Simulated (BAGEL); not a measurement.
# HF/cc-pVTZ (density fitting with cc-pvqz-jkfit, property ionisation energy) run of SiH4Se (SMILES [SiH3][SeH])

Aim: the vertical ionisation energy of SiH4Se at HF/cc-pVTZ (density fitting with cc-pvqz-jkfit, property ionisation energy), from 2 runs. 

The calculation is run with BAGEL 1.2.2.

**1. The structure to begin with**

The species is SiH4Se (6 atoms), meant as a singlet with charge 0. SMILES: `[SiH3][SeH]`. Geometry: relaxed at PBE0-D4/def2-TZVP.

Bond lengths: Si1–Se2 2.279 Å, Si1–H3 1.484 Å, Si1–H4 1.483 Å, Si1–H5 1.484 Å, Se2–H6 1.469 Å. Angles: Si1–Se2–H6 93.0°, Se2–Si1–H3 111.5°, Se2–Si1–H4 104.9°, Se2–Si1–H5 111.4°, H3–Si1–H4 110.0°, H3–Si1–H5 109.1°, H4–Si1–H5 110.0°.

**2. A single-point energy at HF/cc-pVTZ (density fitting with cc-pvqz-jkfit, property ionisation energy)**

job.json

```json
{ "bagel": [

{
  "title": "molecule",
  "basis": "cc-pvtz.json",
  "df_basis": "cc-pvqz-jkfit",
  "angstrom": "true",
  "geometry": [
    { "atom": "Si", "xyz": [   -0.244700,   -0.234500,   -0.474600 ] },
    { "atom": "Se", "xyz": [    0.898700,   -0.252100,    1.496900 ] },
    { "atom": "H", "xyz": [   -1.605500,    0.334200,   -0.308700 ] },
    { "atom": "H", "xyz": [   -0.336900,   -1.659600,   -0.873400 ] },
    { "atom": "H", "xyz": [    0.479900,    0.537800,   -1.514300 ] },
    { "atom": "H", "xyz": [    0.850600,    1.210300,    1.627900 ] }
  ]
},
{ "title": "hf" },
{ "title": "print", "file": "orbitals.molden", "orbitals": "true" }

]}
```

The basis set cc-pVTZ is read from a file made from the Basis Set Exchange's data (not shown).

Started as:

```console
BAGEL_NUM_THREADS=1 BAGEL job.json > job.out
```

The program printed:

```text
* using 1 threads per process

  ===============================================================
  ===============================================================

  *** Geometry ***

  { "atom" : "Si", "xyz" : [     -0.462416,     -0.443141,     -0.896864 ] },
  { "atom" : "Se", "xyz" : [      1.698297,     -0.476400,      2.828731 ] },
  { "atom" : "H", "xyz" : [     -3.033955,      0.631546,     -0.583358 ] },
  { "atom" : "H", "xyz" : [     -0.636649,     -3.136189,     -1.650487 ] },
  { "atom" : "H", "xyz" : [      0.906880,      1.016295,     -2.861612 ] },
  { "atom" : "H", "xyz" : [      1.607401,      2.287136,      3.076285 ] },

  Number of auxiliary basis functions:      570

  Since a DF basis is specified, we compute 2- and 3-index integrals:
    o Being stored without compression. Storage requirement is 0.081 GB

  Number of basis functions:      133
  Number of electrons      :       52

    * METHOD: MOLECULE                             0.53

  *** RHF ***

  === Nuclear Repulsion ===
   158.9379787741

      * DIIS with orbital gradients will be used.

  === RHF iteration (cc-pvtz.json) ===
      0      -2691.13566132          0.00675462           0.18
      1      -2691.17798869          0.00223097           0.18
      2      -2691.18266801          0.00072351           0.17
      3      -2691.18319332          0.00012433           0.18
      4      -2691.18321832          0.00002542           0.18
      5      -2691.18321946          0.00000593           0.18
      6      -2691.18321951          0.00000194           0.18
      7      -2691.18321951          0.00000045           0.18
      8      -2691.18321951          0.00000012           0.18
      9      -2691.18321951          0.00000005           0.19
     10      -2691.18321951          0.00000001           0.19
     11      -2691.18321951          0.00000000           0.19
    * SCF iteration converged.

    * Permanent dipole moment:
           (    0.187617,    -0.256967,     0.286101) a.u.

    * METHOD: HF                                   2.56

    * METHOD: PRINT                                0.05

  ===============================================================
```

Run time: 3.3 s. Hardware: 1 thread of Arm Neoverse V1, shared host; peak memory 0.2 GiB.

**3. The doublet cation: the energy at ROHF/cc-pVTZ (density fitting with cc-pvqz-jkfit, property ionisation energy)**

input.json

```json
{ "bagel" : [

{
  "title" : "molecule",
  "basis" : "cc-pvtz.json",
  "df_basis" : "cc-pvqz-jkfit",
  "angstrom" : true,
  "geometry" : [
    { "atom" : "Si", "xyz" : [   -0.244700,   -0.234500,   -0.474600 ] },
    { "atom" : "Se", "xyz" : [    0.898700,   -0.252100,    1.496900 ] },
    { "atom" : "H", "xyz" : [   -1.605500,    0.334200,   -0.308700 ] },
    { "atom" : "H", "xyz" : [   -0.336900,   -1.659600,   -0.873400 ] },
    { "atom" : "H", "xyz" : [    0.479900,    0.537800,   -1.514300 ] },
    { "atom" : "H", "xyz" : [    0.850600,    1.210300,    1.627900 ] }
  ]
},
{ "title" : "rohf", "charge" : 1, "nopen" : 1 },
{ "title" : "print", "file" : "orbitals.molden", "orbitals" : true }

]}
```

The basis set cc-pVTZ is read from a file made from the Basis Set Exchange's data (not shown).

Started as:

```console
BAGEL_NUM_THREADS=1 BAGEL input.json > input.out
```

The program printed:

```text
* using 1 threads per process

  ===============================================================
  ===============================================================

  *** Geometry ***

  { "atom" : "Si", "xyz" : [     -0.462416,     -0.443141,     -0.896864 ] },
  { "atom" : "Se", "xyz" : [      1.698297,     -0.476400,      2.828731 ] },
  { "atom" : "H", "xyz" : [     -3.033955,      0.631546,     -0.583358 ] },
  { "atom" : "H", "xyz" : [     -0.636649,     -3.136189,     -1.650487 ] },
  { "atom" : "H", "xyz" : [      0.906880,      1.016295,     -2.861612 ] },
  { "atom" : "H", "xyz" : [      1.607401,      2.287136,      3.076285 ] },

  Number of auxiliary basis functions:      570

  Since a DF basis is specified, we compute 2- and 3-index integrals:
    o Being stored without compression. Storage requirement is 0.081 GB

  Number of basis functions:      133
  Number of electrons      :       52

    * METHOD: MOLECULE                             0.53

  *** Open-shell HF ***

  === Nuclear Repulsion ===
   158.9379787741

      * DIIS with orbital gradients will be used.

  === ROHF iteration (cc-pvtz.json) ===
      0      -2690.78386189          0.01643741           0.37
      1      -2690.85671982          0.00519261           0.37
      2      -2690.86603078          0.00213304           0.38
      3      -2690.86808532          0.00080884           0.37
      4      -2690.86847179          0.00018576           0.38
      5      -2690.86851424          0.00005856           0.38
      6      -2690.86852011          0.00000842           0.35
      7      -2690.86852226          0.00000264           0.35
      8      -2690.86852236          0.00000079           0.36
      9      -2690.86852238          0.00000024           0.37
     10      -2690.86852237          0.00000016           0.37
     11      -2690.86852237          0.00000012           0.38
     12      -2690.86852237          0.00000007           0.37
     13      -2690.86852237          0.00000003           0.37
     14      -2690.86852238          0.00000001           0.37
     15      -2690.86852238          0.00000001           0.37
    * SCF iteration converged.

    * S^2 (ROHF) is 0.7500

    * Permanent dipole moment:
           (    0.052772,    -0.418396,     0.027897) a.u.

    * METHOD: ROHF                                 6.33

    * METHOD: PRINT                                0.05

  ===============================================================
```

Run time: 7.2 s. Hardware: 1 thread of Arm Neoverse V1, shared host; peak memory 0.2 GiB.

**4. What came out**

At HF/cc-pVTZ (density fitting with cc-pvqz-jkfit, property ionisation energy):

```
                                          quantity           value
                   run 1, HF/cc-pVTZ: total energy  -2691.18322 Eh
                  run 1, HF/cc-pVTZ: dipole moment          1.09 D
                    run 1, HF/cc-pVTZ: HOMO energy        -9.67 eV
                    run 1, HF/cc-pVTZ: LUMO energy         2.91 eV
                  run 1, HF/cc-pVTZ: HOMO–LUMO gap        12.58 eV
                      doublet cation: total energy  -2690.86852 Eh
                              doublet cation: ⟨S²⟩           0.750
vertical ionisation energy (to the doublet cation)        8.563 eV
```

What this shows: The vertical ionisation energy comes to 8.56 eV (826 kJ/mol). The negative HOMO energy of the first species, 9.67 eV, lies 1.11 eV above that difference.
